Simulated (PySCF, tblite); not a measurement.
# SeO₂: changes of charge, part 2 of 3

tblite 0.8.0 and PySCF 2.14.0. Atoms count from 0. The steps go on from the part before.

## 13. Single point (SeO2+ (doublet), O=[Se+]=O): wB97X-D3(BJ)/ma-def2-TZVP

Geometry: PBE0-D3(BJ)/ma-def2-SVP.

Job settings and geometry (Å):

```
{"job": {"kind": "sp", "xc": "wB97X", "basis": "ma-def2-TZVP", "d3": "d3bj", "grid": 2}, "charge": 1, "multiplicity": 2}
O     -1.302707    -0.330615     0.262958
Se     0.035372     0.463668    -0.502835
O      1.313870    -0.142470     0.191759
```

The program printed:

```text
final grid: 35496 points
cycle   1  E = -2551.2350031163  dE =  1.525e-01  |g| = 8.481e-01  |ddm| = 6.166e-01
cycle   2  E = -2549.9369409240  dE =  1.298e+00  |g| = 1.823e+00  |ddm| = 1.256e+00
cycle   3  E = -2551.4850669555  dE = -1.548e+00  |g| = 1.685e-01  |ddm| = 1.015e+00
cycle   4  E = -2551.4947532968  dE = -9.686e-03  |g| = 1.391e-01  |ddm| = 1.434e-01
cycle   5  E = -2551.5025755321  dE = -7.822e-03  |g| = 4.082e-02  |ddm| = 8.274e-02
cycle   6  E = -2551.5042286526  dE = -1.653e-03  |g| = 2.066e-02  |ddm| = 3.556e-02
cycle   7  E = -2551.5053409946  dE = -1.112e-03  |g| = 9.949e-03  |ddm| = 3.606e-02
cycle   8  E = -2551.5058884581  dE = -5.475e-04  |g| = 6.624e-03  |ddm| = 3.622e-02
cycle   9  E = -2551.5060168443  dE = -1.284e-04  |g| = 3.842e-03  |ddm| = 1.439e-02
cycle  10  E = -2551.5060999496  dE = -8.311e-05  |g| = 2.744e-03  |ddm| = 1.343e-02
cycle  11  E = -2551.5061720332  dE = -7.208e-05  |g| = 1.508e-03  |ddm| = 1.707e-02
cycle  12  E = -2551.5061990903  dE = -2.706e-05  |g| = 1.035e-03  |ddm| = 1.253e-02
cycle  13  E = -2551.5062051139  dE = -6.024e-06  |g| = 4.423e-04  |ddm| = 6.861e-03
cycle  14  E = -2551.5062058043  dE = -6.904e-07  |g| = 3.301e-04  |ddm| = 1.059e-03
cycle  15  E = -2551.5062065394  dE = -7.350e-07  |g| = 2.474e-04  |ddm| = 1.384e-03
cycle  16  E = -2551.5062071827  dE = -6.434e-07  |g| = 1.580e-04  |ddm| = 1.727e-03
cycle  17  E = -2551.5062075085  dE = -3.257e-07  |g| = 8.226e-05  |ddm| = 1.545e-03
cycle  18  E = -2551.5062075692  dE = -6.075e-08  |g| = 2.767e-05  |ddm| = 7.629e-04
cycle  19  E = -2551.5062075725  dE = -3.296e-09  |g| = 1.286e-05  |ddm| = 1.448e-04
converged SCF energy = -2551.5062075725
```

Run time: 7.4 s. Hardware: 1 thread of Arm Neoverse V1, shared host.

## 14. Single point (SeO2): wB97X-D3(BJ)/ma-def2-TZVP in acetonitrile

Geometry: PBE0-D3(BJ)/ma-def2-SVP.

Job settings and geometry (Å):

```
{"job": {"kind": "sp", "xc": "wB97X", "basis": "ma-def2-TZVP", "d3": "d3bj", "grid": 2, "solvent": "acetonitrile"}, "charge": 0, "multiplicity": 1}
O     -1.337384    -0.263581     0.185149
Se    -0.005804     0.393715    -0.429005
O      1.366777    -0.134244     0.218938
```

The program printed:

```text
final grid: 35496 points
cycle   1  E = -2551.9485840422  dE = -1.342e-03  |g| = 5.801e-02  |ddm| = 1.294e-01
cycle   2  E = -2551.9482832057  dE =  3.008e-04  |g| = 7.709e-02  |ddm| = 7.485e-02
cycle   3  E = -2551.9492492036  dE = -9.660e-04  |g| = 4.106e-03  |ddm| = 3.627e-02
cycle   4  E = -2551.9492600632  dE = -1.086e-05  |g| = 1.674e-03  |ddm| = 1.011e-02
cycle   5  E = -2551.9492615062  dE = -1.443e-06  |g| = 2.535e-04  |ddm| = 4.084e-03
cycle   6  E = -2551.9492615412  dE = -3.498e-08  |g| = 9.950e-05  |ddm| = 4.484e-04
cycle   7  E = -2551.9492615469  dE = -5.743e-09  |g| = 3.256e-05  |ddm| = 2.002e-04
converged SCF energy = -2551.9492615469
```

Wall time 1.8 s (1 thread of Arm Neoverse V1, shared host).

## 15. Single point (SeO2+ (doublet), O=[Se+]=O): wB97X-D3(BJ)/ma-def2-TZVP in acetonitrile

Geometry: PBE0-D3(BJ)/ma-def2-SVP.

Job settings and geometry (Å):

```
{"job": {"kind": "sp", "xc": "wB97X", "basis": "ma-def2-TZVP", "d3": "d3bj", "grid": 2, "solvent": "acetonitrile"}, "charge": 1, "multiplicity": 2}
O     -1.302707    -0.330615     0.262958
Se     0.035372     0.463668    -0.502835
O      1.313870    -0.142470     0.191759
```

The program printed:

```text
final grid: 35496 points
cycle   1  E = -2551.6195350743  dE = -1.049e-03  |g| = 5.107e-02  |ddm| = 9.730e-02
cycle   2  E = -2551.6183758010  dE =  1.159e-03  |g| = 7.880e-02  |ddm| = 6.790e-02
cycle   3  E = -2551.6204690916  dE = -2.093e-03  |g| = 7.207e-03  |ddm| = 3.780e-02
cycle   4  E = -2551.6204896315  dE = -2.054e-05  |g| = 3.164e-03  |ddm| = 5.334e-03
cycle   5  E = -2551.6204963582  dE = -6.727e-06  |g| = 1.029e-03  |ddm| = 3.610e-03
cycle   6  E = -2551.6204984474  dE = -2.089e-06  |g| = 5.456e-04  |ddm| = 1.844e-03
cycle   7  E = -2551.6204999530  dE = -1.506e-06  |g| = 4.162e-04  |ddm| = 1.574e-03
cycle   8  E = -2551.6205015170  dE = -1.564e-06  |g| = 2.504e-04  |ddm| = 2.411e-03
cycle   9  E = -2551.6205022093  dE = -6.923e-07  |g| = 1.125e-04  |ddm| = 2.083e-03
cycle  10  E = -2551.6205023283  dE = -1.190e-07  |g| = 4.124e-05  |ddm| = 1.027e-03
cycle  11  E = -2551.6205023361  dE = -7.813e-09  |g| = 2.616e-05  |ddm| = 1.906e-04
converged SCF energy = -2551.6205023361
```

It took 4 s on 1 thread of Arm Neoverse V1, shared host.

## 16. Single point (SeO₂− (doublet)): wB97X-D3(BJ)/ma-def2-TZVP

Geometry: PBE0-D3(BJ)/ma-def2-SVP, that of another charge or spin state.

Job settings and geometry (Å):

```
{"job": {"kind": "sp", "xc": "wB97X", "basis": "ma-def2-TZVP", "d3": "d3bj", "grid": 2}, "charge": -1, "multiplicity": 2}
O     -1.337384    -0.263581     0.185149
Se    -0.005804     0.393715    -0.429005
O      1.366777    -0.134244     0.218938
```

The program printed:

```text
final grid: 35496 points
cycle   1  E = -2551.9958162855  dE = -1.995e-02  |g| = 1.987e-01  |ddm| = 4.869e-01
cycle   2  E = -2551.9952409492  dE =  5.753e-04  |g| = 2.040e-01  |ddm| = 2.320e-01
cycle   3  E = -2552.0076839001  dE = -1.244e-02  |g| = 3.320e-02  |ddm| = 1.113e-01
cycle   4  E = -2552.0080217209  dE = -3.378e-04  |g| = 4.799e-03  |ddm| = 2.246e-02
cycle   5  E = -2552.0080466048  dE = -2.488e-05  |g| = 1.914e-03  |ddm| = 1.552e-02
cycle   6  E = -2552.0080542956  dE = -7.691e-06  |g| = 4.705e-04  |ddm| = 1.188e-02
cycle   7  E = -2552.0080549121  dE = -6.165e-07  |g| = 1.703e-04  |ddm| = 3.340e-03
cycle   8  E = -2552.0080549884  dE = -7.621e-08  |g| = 6.873e-05  |ddm| = 1.260e-03
cycle   9  E = -2552.0080549929  dE = -4.566e-09  |g| = 5.708e-05  |ddm| = 2.341e-04
converged SCF energy = -2552.0080549929
```

Wall time 3.4 s (1 thread of Arm Neoverse V1, shared host).

## 17. Geometry optimisation with GFN2-xTB

This step treats SeO2− (doublet), labelled `O=[Se][O-]` (the label fixes atoms and charge, not where charge and spin sit).

Job settings and geometry (Å):

```
{"job": {"kind": "relax", "xc": "GFN2-xTB", "basis": "xTB"}, "charge": -1, "multiplicity": 2}
O     -1.321100    -0.269700     0.179900
Se    -0.016500     0.402400    -0.452000
O      1.384200    -0.141900     0.222100
```

The program printed:

```text
step      E/eV     max force
  0    -312.80880    2.439
  1    -312.88541    0.462
  2    -312.89144    0.344
  3    -312.89941    0.318
  4    -312.90266    0.183
  5    -312.90363    0.051
  6    -312.90367    0.004
```

The steps of the relaxation:

| step | energy from step 0 (eV) | largest force (eV/Å) |
| --- | --- | --- |
| 0 | 0.0000 | 2.4393 |
| 1 | -0.0766 | 0.4622 |
| 2 | -0.0826 | 0.3435 |
| 3 | -0.0906 | 0.3184 |
| 4 | -0.0939 | 0.1835 |
| 5 | -0.0948 | 0.0509 |
| 6 | -0.0949 | 0.0044 |

Distances of close pairs at the start and the end, largest changes first:

```csv
bond,before (Å),after (Å),change (Å)
O0–Se1,1.598,1.653,+0.055
Se1–O2,1.647,1.653,+0.006
```

The end geometry stands in the next job.

## 18. Infrared spectrum with GFN2-xTB

Job settings and geometry (Å):

```
{"job": {"kind": "ir", "xc": "GFN2-xTB", "basis": "xTB"}, "charge": -1, "multiplicity": 2}
O     -1.304071    -0.292944     0.205835
Se    -0.000938     0.443394    -0.494826
O      1.351560    -0.159635     0.238966
```

The program printed:

```text
mode    cm-1     km/mol
  1     363.1     39.04
  2     747.0    296.90
  3     782.5     90.63
ZPE 11.320  H(298)-E 22.616  G(298)-E -58.073 kJ/mol  S 270.63 J/(mol K)
```

Which atoms move in the most intense modes:

```csv
cm⁻¹,km/mol,atoms
363,39.0,"O0 42 %, O2 42 %, Se1 15 %"
747,296.9,"O2 40 %, O0 40 %, Se1 21 %"
782,90.6,"O0 43 %, O2 43 %, Se1 13 %"
```

## 19. Optimising the geometry at PBE0-D3(BJ)/ma-def2-SVP

This step treats SeO2− (doublet), labelled `O=[Se][O-]` (the label fixes atoms and charge, not where charge and spin sit).

Job settings and geometry (Å):

```
{"job": {"xc": "PBE0", "basis": "ma-def2-SVP", "d3": "d3bj", "grid": 1, "kind": "geom"}, "charge": -1, "multiplicity": 2}
O     -1.304071    -0.292944     0.205835
Se    -0.000938     0.443394    -0.494826
O      1.351560    -0.159635     0.238966
```

The program printed:

```text
step   0  E = -2551.15307402  max force = 0.022192
step   1  E = -2551.15533793  max force = 0.005262
step   2  E = -2551.15543103  max force = 0.000396
step   3  E = -2551.15544219  max force = 0.000292
optimisation converged
```

Wall time 7.9 s (1 thread of Arm Neoverse V1, shared host).

Step by step:

```
step  energy from step 0 (eV)  largest force component (eV/Å)
   0                   0.0000                          1.1412
   1                  -0.0616                          0.2706
   2                  -0.0641                          0.0204
   3                  -0.0644                          0.0150
```

Distances of close pairs at the start and the end, largest changes first:

| bond | before (Å) | after (Å) | change (Å) |
| --- | --- | --- | --- |
| Se1–O2 | 1.653 | 1.680 | +0.027 |
| O0–Se1 | 1.653 | 1.680 | +0.027 |

The final coordinates are the input of the step that follows.

```
                         at the end point                 value
  point group (found at 0.08 Å tolerance)                   C2v
rotational constants (GHz, main isotopes)  25.536, 8.078, 6.137
                                     ⟨S²⟩                 0.755
```

## 20. Harmonic vibrations (SeO₂− (doublet), O=[Se][O-]): PBE0-D3(BJ)/ma-def2-SVP

Job settings and geometry (Å):

```
{"job": {"xc": "PBE0", "basis": "ma-def2-SVP", "d3": "d3bj", "grid": 2, "kind": "hessian"}, "charge": -1, "multiplicity": 2}
O     -1.374879    -0.295155     0.166329
Se     0.005761     0.413812    -0.476289
O      1.415302    -0.125895     0.261362
```

The program printed:

```text
coarse grid: 17696 points
cycle   1  E = -2550.8810052480  dE = -4.706e-01  |g| = 8.015e-01  |ddm| = 1.667e+00
cycle   2  E = -2549.4910400018  dE =  1.390e+00  |g| = 1.914e+00  |ddm| = 3.026e+00
cycle   3  E = -2551.1533639743  dE = -1.662e+00  |g| = 4.848e-02  |ddm| = 2.552e+00
cycle   4  E = -2551.1548782228  dE = -1.514e-03  |g| = 3.197e-02  |ddm| = 1.194e-01
cycle   5  E = -2551.1553772562  dE = -4.990e-04  |g| = 9.243e-03  |ddm| = 3.396e-02
cycle   6  E = -2551.1554064183  dE = -2.916e-05  |g| = 8.017e-03  |ddm| = 1.471e-02
cycle   7  E = -2551.1554300744  dE = -2.366e-05  |g| = 4.629e-03  |ddm| = 9.562e-03
cycle   8  E = -2551.1554416968  dE = -1.162e-05  |g| = 6.487e-04  |ddm| = 5.534e-03
cycle   9  E = -2551.1554421686  dE = -4.718e-07  |g| = 1.032e-04  |ddm| = 1.599e-03
final grid: 35496 points
cycle  10  E = -2551.1554589493  dE = -1.784e-08  |g| = 1.053e-04  |ddm| = 3.511e-04
cycle  11  E = -2551.1554589253  dE =  2.398e-08  |g| = 2.709e-04  |ddm| = 3.152e-04
cycle  12  E = -2551.1554589559  dE = -3.056e-08  |g| = 3.832e-05  |ddm| = 2.203e-04
cycle  13  E = -2551.1554589565  dE = -5.848e-10  |g| = 2.424e-05  |ddm| = 5.333e-05
cycle  14  E = -2551.1554589568  dE = -3.965e-10  |g| = 9.833e-06  |ddm| = 3.644e-05
cycle  15  E = -2551.1554589569  dE = -7.276e-11  |g| = 2.775e-06  |ddm| = 2.113e-05
converged SCF energy = -2551.1554589569

mode    cm-1
  1     330.7
  2     832.4
  3     844.7
ZPE 12.009  H(298)-E 23.288  G(298)-E -57.487 kJ/mol  S 270.92 J/(mol K)
```

It took 29 s on 1 thread of Arm Neoverse V1, shared host; peak memory 0.81 GiB.

Zero-point energy 12.01 kJ/mol (xTB gave 11.32).

## 21. Single point (SeO2): wB97X-D3(BJ)/ma-def2-TZVP

Geometry: PBE0-D3(BJ)/ma-def2-SVP, that of another charge or spin state.

Job settings and geometry (Å):

```
{"job": {"kind": "sp", "xc": "wB97X", "basis": "ma-def2-TZVP", "d3": "d3bj", "grid": 2}, "charge": 0, "multiplicity": 1}
O     -1.374879    -0.295155     0.166329
Se     0.005761     0.413812    -0.476289
O      1.415302    -0.125895     0.261362
```

The program printed:

```text
coarse grid: 17696 points
cycle   1  E = -2551.6505339068  dE = -5.122e-01  |g| = 1.182e+00  |ddm| = 1.850e+00
cycle   2  E = -2551.2311613229  dE =  4.194e-01  |g| = 1.967e+00  |ddm| = 1.699e+00
cycle   3  E = -2551.9236214449  dE = -6.925e-01  |g| = 5.868e-02  |ddm| = 1.006e+00
cycle   4  E = -2551.9242954342  dE = -6.740e-04  |g| = 3.176e-02  |ddm| = 6.449e-02
cycle   5  E = -2551.9245086752  dE = -2.132e-04  |g| = 7.192e-03  |ddm| = 1.857e-02
cycle   6  E = -2551.9245320896  dE = -2.341e-05  |g| = 3.137e-03  |ddm| = 8.777e-03
cycle   7  E = -2551.9245363227  dE = -4.233e-06  |g| = 3.415e-03  |ddm| = 5.252e-03
cycle   8  E = -2551.9245388955  dE = -2.573e-06  |g| = 6.534e-04  |ddm| = 2.152e-03
final grid: 35496 points
cycle   9  E = -2551.9245389453  dE =  1.526e-08  |g| = 1.191e-03  |ddm| = 1.076e-03
cycle  10  E = -2551.9245379649  dE =  9.804e-07  |g| = 2.623e-03  |ddm| = 1.753e-03
cycle  11  E = -2551.9245392337  dE = -1.269e-06  |g| = 9.240e-05  |ddm| = 1.199e-03
cycle  12  E = -2551.9245392377  dE = -4.075e-09  |g| = 9.331e-05  |ddm| = 1.181e-04
converged SCF energy = -2551.9245392377
```

Run time: 2.2 s. Hardware: 1 thread of Arm Neoverse V1, shared host.

## 22. Single point (SeO2− (doublet), O=[Se][O-]): wB97X-D3(BJ)/ma-def2-TZVP

Geometry: PBE0-D3(BJ)/ma-def2-SVP.

Job settings and geometry (Å):

```
{"job": {"kind": "sp", "xc": "wB97X", "basis": "ma-def2-TZVP", "d3": "d3bj", "grid": 2}, "charge": -1, "multiplicity": 2}
O     -1.374879    -0.295155     0.166329
Se     0.005761     0.413812    -0.476289
O      1.415302    -0.125895     0.261362
```

The program printed:

```text
final grid: 35496 points
cycle   1  E = -2552.0002491284  dE = -1.952e-02  |g| = 2.037e-01  |ddm| = 4.466e-01
cycle   2  E = -2551.9975698531  dE =  2.679e-03  |g| = 2.218e-01  |ddm| = 2.243e-01
cycle   3  E = -2552.0127349731  dE = -1.517e-02  |g| = 3.861e-02  |ddm| = 1.155e-01
cycle   4  E = -2552.0131901048  dE = -4.551e-04  |g| = 4.808e-03  |ddm| = 2.331e-02
cycle   5  E = -2552.0132159220  dE = -2.582e-05  |g| = 1.992e-03  |ddm| = 1.295e-02
cycle   6  E = -2552.0132235545  dE = -7.632e-06  |g| = 4.940e-04  |ddm| = 9.555e-03
cycle   7  E = -2552.0132241345  dE = -5.800e-07  |g| = 1.894e-04  |ddm| = 2.502e-03
cycle   8  E = -2552.0132242165  dE = -8.204e-08  |g| = 1.044e-04  |ddm| = 9.496e-04
cycle   9  E = -2552.0132242241  dE = -7.598e-09  |g| = 7.231e-05  |ddm| = 1.759e-04
converged SCF energy = -2552.0132242241
```

Wall time 4.7 s (1 thread of Arm Neoverse V1, shared host).

## 23. Single point (SeO₂− (doublet), O=[Se][O-]): wB97X-D3(BJ)/ma-def2-TZVP in acetonitrile

Geometry: PBE0-D3(BJ)/ma-def2-SVP.

Job settings and geometry (Å):

```
{"job": {"kind": "sp", "xc": "wB97X", "basis": "ma-def2-TZVP", "d3": "d3bj", "grid": 2, "solvent": "acetonitrile"}, "charge": -1, "multiplicity": 2}
O     -1.374879    -0.295155     0.166329
Se     0.005761     0.413812    -0.476289
O      1.415302    -0.125895     0.261362
```

The program printed:

```text
final grid: 35496 points
cycle   1  E = -2552.1120795440  dE = -1.886e-03  |g| = 3.275e-02  |ddm| = 1.831e-01
cycle   2  E = -2552.1121071810  dE = -2.764e-05  |g| = 4.005e-02  |ddm| = 6.331e-02
cycle   3  E = -2552.1126638345  dE = -5.567e-04  |g| = 4.515e-03  |ddm| = 2.191e-02
cycle   4  E = -2552.1127007941  dE = -3.696e-05  |g| = 1.998e-03  |ddm| = 1.965e-02
cycle   5  E = -2552.1127070278  dE = -6.234e-06  |g| = 7.026e-04  |ddm| = 6.709e-03
cycle   6  E = -2552.1127080991  dE = -1.071e-06  |g| = 3.114e-04  |ddm| = 1.695e-03
cycle   7  E = -2552.1127083507  dE = -2.516e-07  |g| = 2.419e-04  |ddm| = 1.004e-03
cycle   8  E = -2552.1127083859  dE = -3.520e-08  |g| = 7.537e-05  |ddm| = 2.202e-04
cycle   9  E = -2552.1127083950  dE = -9.120e-09  |g| = 1.572e-05  |ddm| = 1.904e-04
converged SCF energy = -2552.1127083950
```

It took 3.4 s on 1 thread of Arm Neoverse V1, shared host.

## 24. Changes of charge: wB97X-D3(BJ)/ma-def2-TZVP

This step combines the energies above: geometries from PBE0-D3(BJ)/ma-def2-SVP, zero-point and thermal terms from PBE0-D3(BJ)/ma-def2-SVP.

Job settings and geometry (Å):

```
{"job": {"kind": "rx", "dirs": [1, -1], "geom": {"xc": "PBE0", "basis": "ma-def2-SVP", "d3": "d3bj", "grid": 1}, "hess": 1, "level": {"xc": "wB97X", "basis": "ma-def2-TZVP", "d3": "d3bj", "solvents": ["acetonitrile"]}}, "charge": 0, "multiplicity": 1}
O     -1.337384    -0.263581     0.185149
Se    -0.005804     0.393715    -0.429005
O      1.366777    -0.134244     0.218938
```

Output (the driver's rows laid out field by field):

```text
ionisation and electron attachment, wB97X-D3(BJ)/ma-def2-TZVP // PBE0-D3(BJ)/ma-def2-SVP

row 1
  change                  oxidation
  charge                  1
  multiplicity            2
  vertical_ev             12.017
  vertical_s2             0.776
  formula                 O2Se
  smiles                  O=[Se+]=O
  kept                    yes
  pieces                  1
  point_group             Cs
  adiabatic_electronic_ev 11.7357
  adiabatic_ev            11.7111
  free_energy_ev          11.6665
  s2                      0.768
  bonds_moved             0 1 1.607 1.734; 1 2 1.607 1.576
  spin_on                 0 O 1.041
  charge_moved            0 O 0.537; 2 O 0.273; 1 Se 0.19
  vertical_back_ev        11.2238
  relaxation_parent_ev    0.5119
  relaxation_ion_ev       0.2813
  reorganisation_ev       0.7932
  solution                solvent acetonitrile, absolute_potential_v 8.8768, solvation_parent_kj -30.91, solvation_ion_kj -300.08

row 2
  change                  reduction
  charge                  -1
  multiplicity            2
  vertical_ev             1.9202
  vertical_s2             0.756
  formula                 O2Se
  smiles                  O=[Se][O-]
  kept                    yes
  pieces                  1
  point_group             C2v
  adiabatic_electronic_ev 2.0609
  adiabatic_ev            2.0841
  free_energy_ev          2.1073
  s2                      0.757
  bonds_moved             1 2 1.607 1.68; 0 1 1.607 1.68
  spin_on                 1 Se 0.517; 2 O 0.242; 0 O 0.242
  charge_moved            1 Se -0.569; 0 O -0.216; 2 O -0.215
  vertical_back_ev        2.4132
  relaxation_parent_ev    0.3523
  relaxation_ion_ev       0.1407
  reorganisation_ev       0.493
  solution                solvent acetonitrile, absolute_potential_v 4.494, solvation_parent_kj -30.91, solvation_ion_kj -261.2
```

Run time: 3 min. Hardware: 1 thread of Arm Neoverse V1, shared host.

Energy taken up on oxidation, or given off on reduction (eV; adiabatic with zero-point energy):

```
                    change     product  vertical  adiabatic  free energy  reorganisation  ⟨S²⟩
oxidation (multiplicity 2)   O=[Se+]=O     12.02      11.71        11.67            0.79  0.77
reduction (multiplicity 2)  O=[Se][O-]      1.92       2.08         2.11            0.49  0.76
```

On oxidation to multiplicity 2 charge changes most on O0 (+0.54 e), O2 (+0.27 e), Se1 (+0.19 e); the spin sits on O0 (1.04); the bond O0–Se1 goes from 1.607 to 1.734 Å; the absolute potential is 8.88 V in acetonitrile.

On reduction to multiplicity 2 charge changes most on Se1 (-0.57 e), O0 (-0.22 e), O2 (-0.21 e); the spin sits on Se1 (0.52), O2 (0.24), O0 (0.24); the bond Se1–O2 goes from 1.607 to 1.680 Å; the absolute potential is 4.49 V in acetonitrile.

## 25. Single point (SeO₂): BHandHLYP/aug-cc-pVDZ

Geometry: PBE0-D3(BJ)/ma-def2-SVP.

Job settings and geometry (Å):

```
{"job": {"kind": "sp", "xc": "BHandHLYP", "basis": "aug-cc-pVDZ", "grid": 2}, "charge": 0, "multiplicity": 1}
O     -1.337384    -0.263581     0.185149
Se    -0.005804     0.393715    -0.429005
O      1.366777    -0.134244     0.218938
```

The program printed:

```text
coarse grid: 17696 points
cycle   1  E = -2551.5920533871  dE = -2.280e-01  |g| = 9.959e-01  |ddm| = 3.436e+00
cycle   2  E = -2551.1816737047  dE =  4.104e-01  |g| = 1.734e+00  |ddm| = 3.697e+00
cycle   3  E = -2551.8122586393  dE = -6.306e-01  |g| = 4.479e-02  |ddm| = 2.301e+00
cycle   4  E = -2551.8128817521  dE = -6.231e-04  |g| = 2.049e-02  |ddm| = 1.273e-01
cycle   5  E = -2551.8129942840  dE = -1.125e-04  |g| = 3.732e-03  |ddm| = 3.039e-02
cycle   6  E = -2551.8130017821  dE = -7.498e-06  |g| = 2.764e-03  |ddm| = 1.256e-02
final grid: 35496 points
cycle   7  E = -2551.8130397870  dE =  6.512e-06  |g| = 6.419e-03  |ddm| = 9.469e-03
cycle   8  E = -2551.8129980268  dE =  4.176e-05  |g| = 1.563e-02  |ddm| = 2.221e-02
cycle   9  E = -2551.8130483251  dE = -5.030e-05  |g| = 1.282e-04  |ddm| = 1.574e-02
cycle  10  E = -2551.8130483301  dE = -5.022e-09  |g| = 9.414e-05  |ddm| = 2.712e-04
converged SCF energy = -2551.8130483301
```

Wall time 1.1 s (1 thread of Arm Neoverse V1, shared host).

## 26. Single point (SeO₂+ (doublet)): BHandHLYP/aug-cc-pVDZ

Geometry: PBE0-D3(BJ)/ma-def2-SVP, that of another charge or spin state.

Job settings and geometry (Å):

```
{"job": {"kind": "sp", "xc": "BHandHLYP", "basis": "aug-cc-pVDZ", "grid": 2}, "charge": 1, "multiplicity": 2}
O     -1.337384    -0.263581     0.185149
Se    -0.005804     0.393715    -0.429005
O      1.366777    -0.134244     0.218938
```

The program printed:

```text
final grid: 35496 points
cycle   1  E = -2551.3819235362  dE = -2.910e-10  |g| = 1.006e-05  |ddm| = 4.793e-05
converged SCF energy = -2551.3819235362
```

Wall time 7.3 s (1 thread of Arm Neoverse V1, shared host).

## 27. Single point (SeO2): BHandHLYP/aug-cc-pVDZ

Geometry: PBE0-D3(BJ)/ma-def2-SVP, that of another charge or spin state.

Job settings and geometry (Å):

```
{"job": {"kind": "sp", "xc": "BHandHLYP", "basis": "aug-cc-pVDZ", "grid": 2}, "charge": 0, "multiplicity": 1}
O     -1.302707    -0.330615     0.262958
Se     0.035372     0.463668    -0.502835
O      1.313870    -0.142470     0.191759
```

The program printed:

```text
coarse grid: 17696 points
cycle   1  E = -2551.5303310140  dE = -3.007e-01  |g| = 1.058e+00  |ddm| = 3.330e+00
cycle   2  E = -2550.6227332509  dE =  9.076e-01  |g| = 2.248e+00  |ddm| = 4.251e+00
cycle   3  E = -2551.7169217855  dE = -1.094e+00  |g| = 6.050e-01  |ddm| = 2.886e+00
cycle   4  E = -2551.7897181853  dE = -7.280e-02  |g| = 1.608e-01  |ddm| = 7.740e-01
cycle   5  E = -2551.7950951431  dE = -5.377e-03  |g| = 2.357e-02  |ddm| = 1.752e-01
cycle   6  E = -2551.7952518610  dE = -1.567e-04  |g| = 6.008e-03  |ddm| = 2.844e-02
cycle   7  E = -2551.7952689759  dE = -1.711e-05  |g| = 1.439e-03  |ddm| = 1.583e-02
cycle   8  E = -2551.7952700875  dE = -1.112e-06  |g| = 4.614e-04  |ddm| = 3.847e-03
final grid: 35496 points
cycle   9  E = -2551.7952859862  dE =  2.171e-08  |g| = 7.543e-04  |ddm| = 1.596e-03
cycle  10  E = -2551.7952852615  dE =  7.246e-07  |g| = 2.051e-03  |ddm| = 2.826e-03
cycle  11  E = -2551.7952861291  dE = -8.675e-07  |g| = 9.614e-05  |ddm| = 1.996e-03
cycle  12  E = -2551.7952861322  dE = -3.068e-09  |g| = 8.357e-05  |ddm| = 2.134e-04
converged SCF energy = -2551.7952861322
```

It took 1.2 s on 1 thread of Arm Neoverse V1, shared host.

[end of part 2 of 3]
